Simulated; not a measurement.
**Pt2Br: one candidate of a structure search**

Where does this trial cell of Pt2Br go when cell and atoms are let free?

Computed with an electronic-structure code (DFT PBE, scalar-relativistic, plane waves, PAW, unless a step's input says otherwise).

### 1 The system as given

The structure is cubic, space group F-43m (No. 216). The conventional cell has a = 6.267 Å, b = 6.267 Å, c = 6.267 Å, α = 90.00°, β = 90.00°, γ = 90.00°. Pt (site symmetry -43m) has 4 Pt at 2.71 Å and 4 Br at 2.71 Å as nearest neighbours. Around Pt (site symmetry -43m) lie 4 Pt at 2.71 Å. Br (site symmetry -43m) has 4 Pt at 2.71 Å as nearest neighbours.

Coordinates:

```
Pt Br
1.0
     0.00000    3.13372    3.13372
     3.13372    0.00000    3.13372
     3.13372    3.13372    0.00000
Pt Br
2 1
Direct
  0.25000 0.25000 0.25000
  0.50000 0.50000 0.50000
  0.00000 0.00000 0.00000
```

Recipe of the guess: species swapped into a database cell of Cu2Se (F-43m, No. 216), with Pt on the Cu sites and Br on the Se sites. The dimensions are guesses.

### 2 A first look at the guess

File input.yaml:

```yaml
crystal:
  lattice:
    - [0.0, 3.13372234, 3.13372234]
    - [3.13372234, 0.0, 3.13372234]
    - [3.13372234, 3.13372234, 0.0]
  atoms:
    - { symbol: Pt, position: [0.25, 0.25, 0.25] }
    - { symbol: Pt, position: [0.5, 0.5, 0.5] }
    - { symbol: Br, position: [0.0, 0.0, 0.0] }
basis:
  ecutwfc: 420
kpoints:
  mp_grid: { grid: [6, 6, 6] }
hamiltonian:
  xc: pbe
scf:
  occupations: { method: gaussian, width: 0.1 }
  lower_state_search: "off"
output:
  forces: true
  stress: true
  eigenvalues: true
```

Launch:

```console
$ dft run input.yaml --threads 1 --pin off --max-ram 2560MiB --backend cpu --events-out ev --progress --plain --runs-dir out
```

Standard output, shortened:

```text
[...]
SCF converged after 8 iterations
Free energy (F): -27826.716065 eV
[...]
E sigma→0 (E₀):  -27826.695203 eV
Entropy (-TS):   -0.041723 eV (-13.908 meV/atom)
Fermi energy:    13.516938 eV
[...]
--- Forces (eV/Å), atoms counted from 1 ---
  atom   1  Pt     0.00000000    -0.00000000    -0.00000000
  atom   2  Pt    -0.00000000     0.00000000    -0.00000000
  atom   3  Br    -0.00000000     0.00000000    -0.00000000
[...]
--- Stress (GPa, compression-positive) ---
        2.771463       0.000000       0.000000
        0.000000       2.771463      -0.000000
       -0.000000      -0.000000       2.771463
  P = ⅓ Tr σ = 2.7715 GPa (27.715 kbar)
--- Band table (eV; the first three rows and the last of 16) ---
  k-point 0: bands = ["-84.5318", "-83.7040", "-38.7919", "-38.7919", "-38.7919", "-37.9720", "-37.9720", "-37.9720", "-3.3192", "7.7997", "7.7997", "7.7997", "9.4420", "9.7008", "9.7008", "10.8739", "10.8739", "10.8739", "13.1085", "13.1085", "13.3421", "13.3421", "13.3421", "20.5152", [...]
[...]
```

It took 2.8 s on 1 thread of Arm Neoverse V1, shared host; peak memory 0.31 GiB.

From the probe: pressure 2.8 GPa, largest force 0.00 eV/Å, gap on this mesh none (metal). The relaxation goes to the converged mesh at once.

### 3 Spin check on a coarse mesh

input.yaml, as its differences from that of step 2:

```diff
@@ -6,4 +6,4 @@
   atoms:
-    - { symbol: Pt, position: [0.25, 0.25, 0.25] }
-    - { symbol: Pt, position: [0.5, 0.5, 0.5] }
+    - { symbol: Pt, position: [0.25, 0.25, 0.25], spin: 1.0 }
+    - { symbol: Pt, position: [0.5, 0.5, 0.5], spin: 1.0 }
     - { symbol: Br, position: [0.0, 0.0, 0.0] }
@@ -22 +22,4 @@
   eigenvalues: true
+  populations: true
+magnetization:
+  spin_polarized: true
```

Launch:

```console
$ dft run input.yaml --threads 1 --pin off --max-ram 2560MiB --backend cpu --events-out ev --progress --plain --runs-dir out
```

Standard output, shortened:

```text
[...]
SCF converged after 14 iterations
Magnetization: 1.2188 μB (22.1094 up, 20.8906 down)
Absolute magnetization: 1.2364 μB (∫|ρ↑−ρ↓|, with the PAW one-centre terms)
Spin contamination: 0.0043 ħ² per cell (⟨S²⟩ above its minimum at these occupations)
Per-site moments (μB) at R_I (Å): [(0.5260783511489415, 1.1194768013743115), (0.4698344593921432, 1.1194768013743115), (0.14003140927370716, 1.1194768013743115)]
Free energy (F): -27826.734958 eV
[...]
E sigma→0 (E₀):  -27826.720104 eV
Entropy (-TS):   -0.029707 eV (-9.902 meV/atom)
Fermi energy:    13.560783 eV
[...]
--- Forces (eV/Å), atoms counted from 1 ---
  atom   1  Pt     0.00000000    -0.00000000    -0.00000000
  atom   2  Pt    -0.00000000     0.00000000     0.00000000
  atom   3  Br    -0.00000000     0.00000000     0.00000000
[...]
--- Stress (GPa, compression-positive) ---
        3.352181      -0.000000       0.000000
        0.000000       3.352181       0.000000
        0.000000       0.000000       3.352181
  P = ⅓ Tr σ = 3.3522 GPa (33.522 kbar)
--- Band table (eV; the first three rows and the last of 32) ---
  k-point 0 ↑: bands = ["-84.7134", "-83.8689", "-39.0057", "-39.0057", "-39.0057", "-38.1663", "-38.1663", "-38.1663", "-3.3183", "7.7227", "7.7227", "7.7227", "9.3782", "9.5728", "9.5728", "10.6984", "10.6984", "10.6984", "12.9482", "12.9482", "13.1773", "13.1773", "13.1773", "20.4472", [...]
--- Löwdin populations: 3 sites ---
  site symbol       q [e]    m [muB]
     0     Pt     17.7808     0.5311
     1     Pt     17.9445     0.4986
     2     Br      7.0036     0.1893
  spilling = 0.006306 (of n_electrons = 43.000000)
```

Wall time 9.4 s (1 thread of Arm Neoverse V1, shared host); peak memory 0.33 GiB.

By site:

```tsv
atom	moment in the atom's sphere (μB)	Löwdin electrons
Pt1	0.53	17.78
Pt2	0.47	17.94
Br3	0.14	7.00
```

The Löwdin counts miss 0.27 of the 43 electrons, which the atomic orbitals do not span, so they are no charges.

The same cell is solved with trial moments on Pt. The largest site moment that stays is 0.53 μB and the cell's total 1.22 μB. The workflow keeps spin only above 0.25 μB on a site, so spin is kept from here on.

### 4 Final relaxation

File input.yaml:

```yaml
crystal:
  lattice:
    - [0.0, 3.13372234, 3.13372234]
    - [3.13372234, 0.0, 3.13372234]
    - [3.13372234, 3.13372234, 0.0]
  atoms:
    - { symbol: Pt, position: [0.25, 0.25, 0.25], spin: 0.58 }
    - { symbol: Pt, position: [0.5, 0.5, 0.5], spin: 0.52 }
    - { symbol: Br, position: [0.0, 0.0, 0.0], spin: 0.15 }
basis:
  ecutwfc: 420
kpoints:
  mp_grid: { grid: [12, 12, 12] }
hamiltonian:
  xc: pbe
scf:
  occupations: { method: gaussian, width: 0.1 }
output:
  forces: true
  stress: true
  eigenvalues: true
  populations: true
  write_density: true
  write_potential: true
  elf: true
  volumetric_format: npy
magnetization:
  spin_polarized: true
relax:
  adjacent_minimum: "off"
  f_tol: 0.01
  max_steps: 80
  cell: { stress_tol: 0.05 }
```

Launch:

```console
$ dft run input.yaml --threads 1 --pin off --max-ram 2560MiB --backend cpu --events-out ev --progress --plain --runs-dir out
```

Standard output:

```text
Warning: RAYON_NUM_THREADS=1 ignored (pool sized by the plan → 1); use --threads N
Engine: dft, aarch64-unknown-linux-gnu
Pseudopotentials: kind: paw
Pseudopotential: Pt, paw, valence charge 18, recommended cutoff 420 eV (normal), Pt.paw
Pseudopotential: Br, paw, valence charge 7, recommended cutoff 420 eV (normal), Br.paw
Functional definition: PBE
  parameter kappa = 0.804
  parameter beta = 0.06672455060314922
  exchange = pbe_x(kappa = kappa, mu = beta*pi^2/3)
  correlation = pbe_c(beta = beta)
Crystal: 3 atoms, lattice volume = 61.548 Å³
Basis set: ecut = 420 eV, 1243 PW (Γ), exchange–correlation on 60×60×60 points (8 copies of the dense FFT grid, shifted against one another)
Bands: 27, of which v1, the nominal top of the filled ones, is band 22 counted from 1 (21 counted from 0)
Symmetry: 24 space group operations
Space group: F-43m (ITA 216), of the structure as read, at distance tolerance 3.9e-5 Å
Magnetic group: BNS 216.74 (UNI 1576), of the structure as read, at distance tolerance 3.9e-5 Å
k-points: 72 of 1728 (time reversal used)
Non-local potential: Pt, projectors of the file, l = 0: 3, l = 1: 2, l = 2: 2, l = 3: 1
Non-local potential: Br, projectors of the file, l = 0: 2, l = 1: 2, l = 2: 2
PAW form: soft (Blöchl's): semilocal exchange-correlation on the pseudo side does not see the compensation charge
PAW one-centre angular grid: Pt, 590 points (default); XC on 64 Gauss nodes
PAW one-centre angular grid: Br, 110 points (default); XC on 64 Gauss nodes
Initial density: superposition of atomic densities (chi_scale 0.1, normalization cell, long waves kept (reshape's long-wave potential 0.00 eV rms))
Starting moments: Σ|m| = 1.25 μB on 3 of 3 sites
Initial wavefunctions: pseudopotential atomic-orbital guess
Functional: x = pbe(κ = 0.804, μ = 0.2195149727645171), c = pbe(β = 0.06672455060314922)
SCF iter   1: F=—  HF=-27826.993618 eV  |F-HF|=—  |Δ(HF+E_count)|=         —  Δρ=2.38e-2 (↑1.73e-2 ↓2.38e-2)  dr2=1.44e0  dr2_m=1.39e-2  M=0.982 μB ∫|m|=0.983 μB  β_m=0.30  ethr=3.10e-3  ⟨swp⟩=5.8  Hψ=15083  notcnv=0
Mixer restart at iter 1: flushing history
preconditioner: auto → Kerker (q_TF=auto, 2.570 Å⁻¹)  [metal: Δε(μ)=0.003 eV  Ē_g=8.456 eV  σ=0.100 eV  W_gap=0.02  n_scr=14 (ndim 8)  ℏωp=24.6 eV  f_vac=0.039  D(μ)=5.54/eV (n_scr^D=64)]
spin=Collinear: Kerker preconditioning applied to the charge; magnetization (m = ρ↑ − ρ↓) channel mixes plain (no charge-response kernel on spin).
SCF iter   2: F=—  HF=-27826.922100 eV  |F-HF|=—  |Δ(HF+E_count)|=   7.15e-2  Δρ=1.80e-2 (↑1.33e-2 ↓1.80e-2)  dr2=8.83e-1  dr2_m=7.71e-3  M=0.961 μB ∫|m|=0.963 μB  β_m=0.65  ethr=3.10e-3  ⟨swp⟩=1.1  Hψ=5055  notcnv=0
SCF iter   3: F=—  HF=-27826.678786 eV  |F-HF|=—  |Δ(HF+E_count)|=   2.43e-1  Δρ=3.53e-3 (↑3.26e-3 ↓3.53e-3)  dr2=2.24e-2  dr2_m=6.91e-5  M=0.908 μB ∫|m|=0.926 μB  β_m=0.82  ethr=2.05e-3  ⟨swp⟩=2.1  Hψ=6544  notcnv=0  defer=100
SCF iter   4: F=—  HF=-27826.731856 eV  |F-HF|=—  |Δ(HF+E_count)|=         —  Δρ=3.93e-3 (↑2.52e-3 ↓3.93e-3)  dr2=6.90e-3  dr2_m=4.82e-3  M=1.062 μB ∫|m|=1.078 μB  β_m=0.82  ethr=5.22e-5  ⟨swp⟩=2.0  Hψ=7169  notcnv=0  defer=95
Mixer restart at iter 4: flushing history
SCF iter   5: F=—  HF=-27826.737825 eV  |F-HF|=—  |Δ(HF+E_count)|=   5.97e-3  Δρ=2.16e-3 (↑1.56e-3 ↓2.16e-3)  dr2=3.76e-3  dr2_m=1.53e-3  M=1.115 μB ∫|m|=1.134 μB  β_m=0.91  ethr=1.60e-5  ⟨swp⟩=2.1  Hψ=5636  notcnv=0  defer=95
SCF iter   6: F=—  HF=-27826.736590 eV  |F-HF|=—  |Δ(HF+E_count)|=   1.24e-3  Δρ=8.14e-4 (↑4.70e-4 ↓8.14e-4)  dr2=3.30e-4  dr2_m=1.59e-4  M=1.146 μB ∫|m|=1.169 μB  β_m=0.95  ethr=8.73e-6  ⟨swp⟩=2.0  Hψ=5879  notcnv=0  defer=95
SCF iter   7: F=—  HF=-27826.737468 eV  |F-HF|=—  |Δ(HF+E_count)|=   8.78e-4  Δρ=1.92e-4 (↑1.18e-4 ↓1.92e-4)  dr2=5.86e-5  dr2_m=4.73e-6  M=1.133 μB ∫|m|=1.156 μB  β_m=0.98  ethr=7.68e-7  ⟨swp⟩=2.0  Hψ=6086  notcnv=0  defer=95
SCF iter   8: F=—  HF=-27826.737533 eV  |F-HF|=—  |Δ(HF+E_count)|=   6.46e-5  Δρ=6.41e-5 (↑5.22e-5 ↓6.41e-5)  dr2=1.90e-5  dr2_m=8.94e-8  M=1.130 μB ∫|m|=1.153 μB  β_m=0.99  ethr=1.36e-7  ⟨swp⟩=2.0  Hψ=5845  notcnv=0  defer=95
SCF iter   9: F=—  HF=-27826.737549 eV  |F-HF|=—  |Δ(HF+E_count)|=   1.65e-5  Δρ=3.00e-5 (↑3.00e-5 ↓2.66e-5)  dr2=9.25e-7  dr2_m=3.23e-7  M=1.131 μB ∫|m|=1.154 μB  β_m=0.99  ethr=4.42e-8  ⟨swp⟩=2.0  Hψ=5757  notcnv=0  defer=95
SCF iter  10: F=—  HF=-27826.737551 eV  |F-HF|=—  |Δ(HF+E_count)|=   1.39e-6  Δρ=1.24e-5 (↑8.61e-6 ↓1.24e-5)  dr2=4.37e-7  dr2_m=1.28e-8  M=1.131 μB ∫|m|=1.153 μB  β_m=1.00  ethr=2.15e-9  ⟨swp⟩=2.0  Hψ=5709  notcnv=0  defer=95
SCF iter  11: F=—  HF=-27826.737551 eV  |F-HF|=—  |Δ(HF+E_count)|=   2.40e-7  Δρ=2.61e-6 (↑2.41e-6 ↓2.61e-6)  dr2=1.42e-9  dr2_m=3.24e-9  M=1.131 μB ∫|m|=1.153 μB  β_m=1.00  ethr=1.02e-9  ⟨swp⟩=2.0  Hψ=5874  notcnv=0  defer=95
SCF iter  12: F=-27826.737551 eV  HF=-27826.737551 eV  |F-HF|=7.60e-10  |Δ(HF+E_count)|=   2.62e-9  Δρ=8.43e-7 (↑4.26e-7 ↓8.43e-7)  dr2=1.38e-9  dr2_m=9.37e-11  M=1.131 μB ∫|m|=1.153 μB  ethr=3.30e-12  ⟨swp⟩=9.6  Hψ=24788  notcnv=0
SCF 1 converged in 12 iterations: F = -27826.737551 eV  dr2 = 1.38e-9
relax step   1: F+E_penalty+E_count = -27826.73755088 eV  Δ(F+E_penalty+E_count) = +0.000e0 eV  max|allowed force component| = 2.278e-16 eV/Å  Δτ_max = 0.0000 Å  P = +3.340 GPa  Ω = 61.548 Å³  (12 SCF iters, dr2 threshold 1.00e-7 eV, accepted)
[... 17 lines left out ...]
relax step   2: F+E_penalty+E_count = -27826.73524521 eV  Δ(F+E_penalty+E_count) = +2.306e-3 eV  max|allowed force component| = 2.591e-16 eV/Å  Δτ_max = 0.0000 Å  P = -3.019 GPa  Ω = 65.682 Å³  energy of the carried Pulay correction = -9.971e-4 eV  (9 SCF iters, dr2 threshold 3.00e-7 eV, rejected (line search))
[... 15 lines left out ...]
relax step   3: F+E_penalty+E_count = -27826.75691085 eV  Δ(F+E_penalty+E_count) = -1.936e-2 eV  max|allowed force component| = 1.665e-16 eV/Å  Δτ_max = 0.0000 Å  P = -0.004 GPa  Ω = 63.516 Å³  energy of the carried Pulay correction = -4.829e-4 eV  (11 SCF iters, accepted)
[... 13 lines left out ...]
relax step   4: F+E_penalty+E_count = -27826.75734435 eV  Δ(F+E_penalty+E_count) = -4.335e-4 eV  max|allowed force component| = 1.295e-16 eV/Å  Δτ_max = 0.0000 Å  P = -0.013 GPa  Ω = 63.516 Å³  stress off target by 1.26e-2 GPa  SCF on the basis re-selected at this cell (its energy is not comparable with the rows above)  (9 SCF iters)
basis re-selected at this cell: Δ(F+E_penalty+E_count) = -4.335e-4 eV, ΔP = -0.008 GPa vs the last step (what re-selecting the basis moved, of the pressure what is left beyond the Pulay correction that the steps carried, after the strain that the cell walked since its last selection, with what the two solves' SCF thresholds leave and, on support functions, any second-order correction that the steps lacked; it is no measure of the basis error at this ecutwfc). This SCF's stress stands 1.26e-2 GPa from its target on what of the cell is left free (relax.cell.stress_tol is 5.00e-2 GPa) and its largest allowed force component is 1.30e-16 eV/Å (relax.f_tol is 1.00e-2 eV/Å): within both
SCF converged after 9 iterations
Magnetization: 1.1803 μB (22.0902 up, 20.9098 down)
Absolute magnetization: 1.2056 μB (∫|ρ↑−ρ↓|, with the PAW one-centre terms)
Spin contamination: 0.0051 ħ² per cell (⟨S²⟩ above its minimum at these occupations)
Per-site moments (μB) at R_I (Å): [(0.5202932215459511, 1.1312840206030992), (0.46842149954455536, 1.1312840206030992), (0.12516828092111495, 1.1312840206030992)]
Free energy (F): -27826.757344 eV
Harris-Foulkes:  -27826.757344 eV  (|F-HF|=0.00e0)
Internal energy: -27826.727224 eV  (E = F + TS)
E sigma→0 (E₀):  -27826.742284 eV
Entropy (-TS):   -0.030121 eV (-10.040 meV/atom)
Fermi energy:    12.922513 eV
--- Per-component energies (eV) ---
  E_band       = -565.519105
  E_kinetic    = 1407.300440
  E_local      = -4852.640832  (includes V_loc(G=0)·N_el)
  E_nonlocal   = 474.320361
  E_hartree    = 1850.186563
  E_xc         = -783.691548
  E_vxc        = -703.572123  (∫ρ·V_xc dr)
  E_paw        = -21156.834855  (= ΣΔE_a)
  E_vpaw       = -591.300526  (= ΣTr[D̂ρ^β])
  E_aug_tail   = 0.000393  (compensation charges beyond the density's cutoff)
  E_ewald      = -4765.367746
  E_smearing   = -0.030121  (= −TS)
  E_closure    = -0.000000  (closes the sum)
  Σ components = -27826.757344   (vs F -27826.757344, Δ=0.00e0)
--- Forces (eV/Å), atoms counted from 1 ---
  atom   1  Pt    -0.00000000    -0.00000000    -0.00000000
  atom   2  Pt     0.00000000     0.00000000     0.00000000
  atom   3  Br     0.00000000     0.00000000     0.00000000
  max |Σ_I F_I| component: 1.10e-16 eV/Å
--- Stress (GPa, compression-positive) ---
       -0.012587       0.000000       0.000000
        0.000000      -0.012587       0.000000
        0.000000       0.000000      -0.012587
  P = ⅓ Tr σ = -0.0126 GPa (-0.126 kbar)
--- Band table (eV; the first three rows and the last of 144) ---
  k-point 0 ↑: bands = ["-85.2514", "-84.4494", "-39.5370", "-39.5370", "-39.5370", "-38.7427", "-38.7427", "-38.7427", "-3.7465", "7.3157", "7.3157", "7.3157", "8.8119", "9.1318", "9.1318", "10.1826", "10.1826", "10.1826", "12.3229", "12.3229", "12.5460", "12.5460", "12.5460", "19.7462", "19.7462", "19.7462", "20.0791"]
[... 3 lines left out ...]
--- Relaxed structure (3 steps of the walk, 2 accepted, 1 SCFs on fresh bases) ---
  F+E_penalty+E_count = -27826.75734435 eV   max|allowed force component| = 1.295e-16 eV/Å   (the final SCF, on the basis selected at the relaxed cell)
  cell:  # Å, volume = 63.5157 Å³
    - [-6.496599341941878e-34, 3.1667739821824066, 3.1667739821824066]
    - [3.1667739821824066, 7.260905146876215e-34, 3.1667739821824066]
    - [3.1667739821824066, 3.1667739821824066, 6.114446439474708e-34]
  atoms:
    - { symbol: Pt, position: [0.25, 0.25, 0.25] }
    - { symbol: Pt, position: [0.5, 0.5, 0.5] }
    - { symbol: Br, position: [-2.808299182233692e-34, 3.559455194502886e-34, 2.1425018077223606e-34] }
--- Löwdin populations: 3 sites ---
  site symbol       q [e]    m [muB]
     0     Pt     17.7777     0.5193
     1     Pt     17.9421     0.4949
     2     Br      7.0224     0.1690
  spilling = 0.005995 (of n_electrons = 43.000000)
```

It took 2.6 min on 1 thread of Arm Neoverse V1, shared host; peak memory 0.52 GiB.

The steps of the relaxation:

| step | energy from step 1 (eV/cell) | largest force component (eV/Å) | pressure (GPa) | volume (Å³) |
| --- | --- | --- | --- | --- |
| 1 | 0.0000 | 0.0000 | 3.34 | 61.55 |
| 2 | 0.0023 | 0.0000 | -3.02 | 65.68 |
| 3 | -0.0194 | 0.0000 | 0.00 | 63.52 |
| 4 | -0.0198 | 0.0000 | -0.01 | 63.52 |

Step 1 is the start. Step 4 repeats the geometry before it on a plane-wave basis chosen anew for that cell, so its energy need not be comparable with the rows above. Step 2 was tried and not accepted.

Lengths and angles in the start's conventional setting:

|  | before | after | change |
| --- | --- | --- | --- |
| a (Å) | 6.267 | 6.334 | +1.1 % |
| b (Å) | 6.267 | 6.334 | +1.1 % |
| c (Å) | 6.267 | 6.334 | +1.1 % |
| volume (Å³/atom) | 20.52 | 21.17 | +3.2 % |
| shortest distance (Å) | 2.714 | 2.743 | +1.1 % |
| space group (0.01 Å) | F-43m | F-43m | same |

The run keeps the 24 symmetry operations of the start, so it could not have lowered the symmetry.

Site by site:

```tsv
atom	moment in the atom's sphere (μB)	Löwdin electrons
Pt1	0.52	17.78
Pt2	0.47	17.94
Br3	0.13	7.02
```

The Löwdin counts miss 0.26 of the 43 electrons, which the atomic orbitals do not span, so they are no charges.

Axes a, b and c in the maps are those of this run's conventional cell (a, b, c = 6.334, 6.334, 6.334 Å).

Density in a lattice plane of the grid's cell (edges 6.33 and 6.33 Å, at 0.000 of the third edge), which holds Pt and Br.

Values in e/Å³, 12 rows by 12 columns:
```
 1.03  1.01  0.34  0.14  0.41  2.93  6.64  2.92  0.41  0.14  0.34  1.01
 0.50  0.34  0.16  0.12  0.18  0.41  0.71  0.41  0.18  0.11  0.16  0.34
 0.17  0.14  0.12  0.11  0.12  0.14  0.17  0.14  0.11  0.11  0.11  0.14
 0.71  0.41  0.18  0.12  0.16  0.34  0.50  0.34  0.16  0.11  0.18  0.41
 6.64  2.93  0.41  0.14  0.34  1.01  1.03  1.01  0.34  0.14  0.41  2.92
11.66  6.64  0.71  0.17  0.50  1.03  0.10  1.03  0.50  0.17  0.71  6.64
 6.64  2.92  0.41  0.14  0.34  1.01  1.03  1.01  0.34  0.14  0.41  2.93
 0.71  0.41  0.18  0.11  0.16  0.34  0.50  0.34  0.16  0.12  0.18  0.41
 0.17  0.14  0.11  0.11  0.11  0.14  0.17  0.14  0.12  0.11  0.12  0.14
 0.50  0.34  0.16  0.11  0.18  0.41  0.71  0.41  0.18  0.12  0.16  0.34
 1.03  1.01  0.34  0.14  0.41  2.92  6.64  2.93  0.41  0.14  0.34  1.01
 0.10  1.03  0.50  0.17  0.71  6.64 11.66  6.64  0.71  0.17  0.50  1.03
```
Columns run along the first of these edges and rows up along the second, over one cell in 12 and 12 even steps from the bottom left corner. Atoms in the plane (fractional): Pt at (0.00, 0.50), Pt at (0.50, 0.00), Br at (0.00, 0.00), Br at (0.50, 0.50).

ELF in the same plane.

Ten even steps from ' ' (0.02) to '@' (0.85):
```
  ::##@@##--..::--++##########++--::..--##@@##::
%%@@@@@@++::..::::--++**##**++--::::..::++@@@@%%
@@@@%%++--......::::--======--::::......--++%%@@
====--::..........::::::::::::::..........::--==
................................................
::::::::..........::--======--::..........::::::
====--::::......--++%%@@@@@@%%++--......::::--==
##**++--::::..::++@@@@@@%%%%@@@@++::..::::--++**
######++--::..--##@@##::  ::##@@##--..::--++####
######**==::..--%%@@++      ++@@%%--..::==**####
######++--::..--##@@##::  ::##@@##--..::--++####
##**++--::::..::++@@@@%%%%@@@@@@++::..::::--++**
====--::::......--++%%@@@@@@%%++--......::::--==
::::::::..........::--======--::..........::::::
................................................
====--::..........::::::::::::::..........::--==
@@@@%%++--......::::--======--::::......--++%%@@
%%%%@@@@++::..::::--++**##**++--::::..::++@@@@@@
  ::##@@##--..::--++##########++--::..--##@@##::
    ++@@%%--..::==**##########**==::..--%%@@++  
```
Columns run along the first of these edges and rows up along the second, over one cell in 24 and 20 even steps from the bottom left corner. Atoms in the plane (fractional): Pt at (0.00, 0.50), Pt at (0.50, 0.00), Br at (0.00, 0.00), Br at (0.50, 0.50).

Both are smooth fields of the valence electrons: close to the nuclei they are not physical.

Spin density (up less down) in a lattice plane of the grid's cell (edges 6.33 and 6.33 Å, at 0.000 of the third edge), which holds Pt and Br.

Values in e/Å³, 12 rows by 12 columns:
```
 0.03  0.03  0.01  0.00  0.01  0.11  0.05  0.11  0.01  0.00  0.01  0.03
 0.01  0.01  0.00  0.00  0.00  0.01  0.01  0.01  0.00  0.00  0.00  0.01
 0.00  0.00  0.00  0.00  0.00  0.00  0.00  0.00  0.00  0.00  0.00  0.00
 0.01  0.01  0.00  0.00  0.00  0.01  0.01  0.01  0.00  0.00  0.00  0.01
 0.05  0.11  0.01  0.00  0.01  0.03  0.03  0.03  0.01  0.00  0.01  0.11
 0.17  0.05  0.01  0.00  0.01  0.03 -0.02  0.03  0.01  0.00  0.01  0.05
 0.05  0.11  0.01  0.00  0.01  0.03  0.03  0.03  0.01  0.00  0.01  0.11
 0.01  0.01  0.00  0.00  0.00  0.01  0.01  0.01  0.00  0.00  0.00  0.01
 0.00  0.00  0.00  0.00  0.00  0.00  0.00  0.00  0.00  0.00  0.00  0.00
 0.01  0.01  0.00  0.00  0.00  0.01  0.01  0.01  0.00  0.00  0.00  0.01
 0.03  0.03  0.01  0.00  0.01  0.11  0.05  0.11  0.01  0.00  0.01  0.03
-0.02  0.03  0.01  0.00  0.01  0.05  0.17  0.05  0.01  0.00  0.01  0.03
```
Columns run along the first of these edges and rows up along the second, over one cell in 12 and 12 even steps from the bottom left corner. Atoms in the plane (fractional): Pt at (0.00, 0.50), Pt at (0.50, 0.00), Br at (0.00, 0.00), Br at (0.50, 0.50).

The highest ELF values outside the cores: 0.87 in the shell around Br, 0.8 Å from Br.

[end of part 1 of 2]
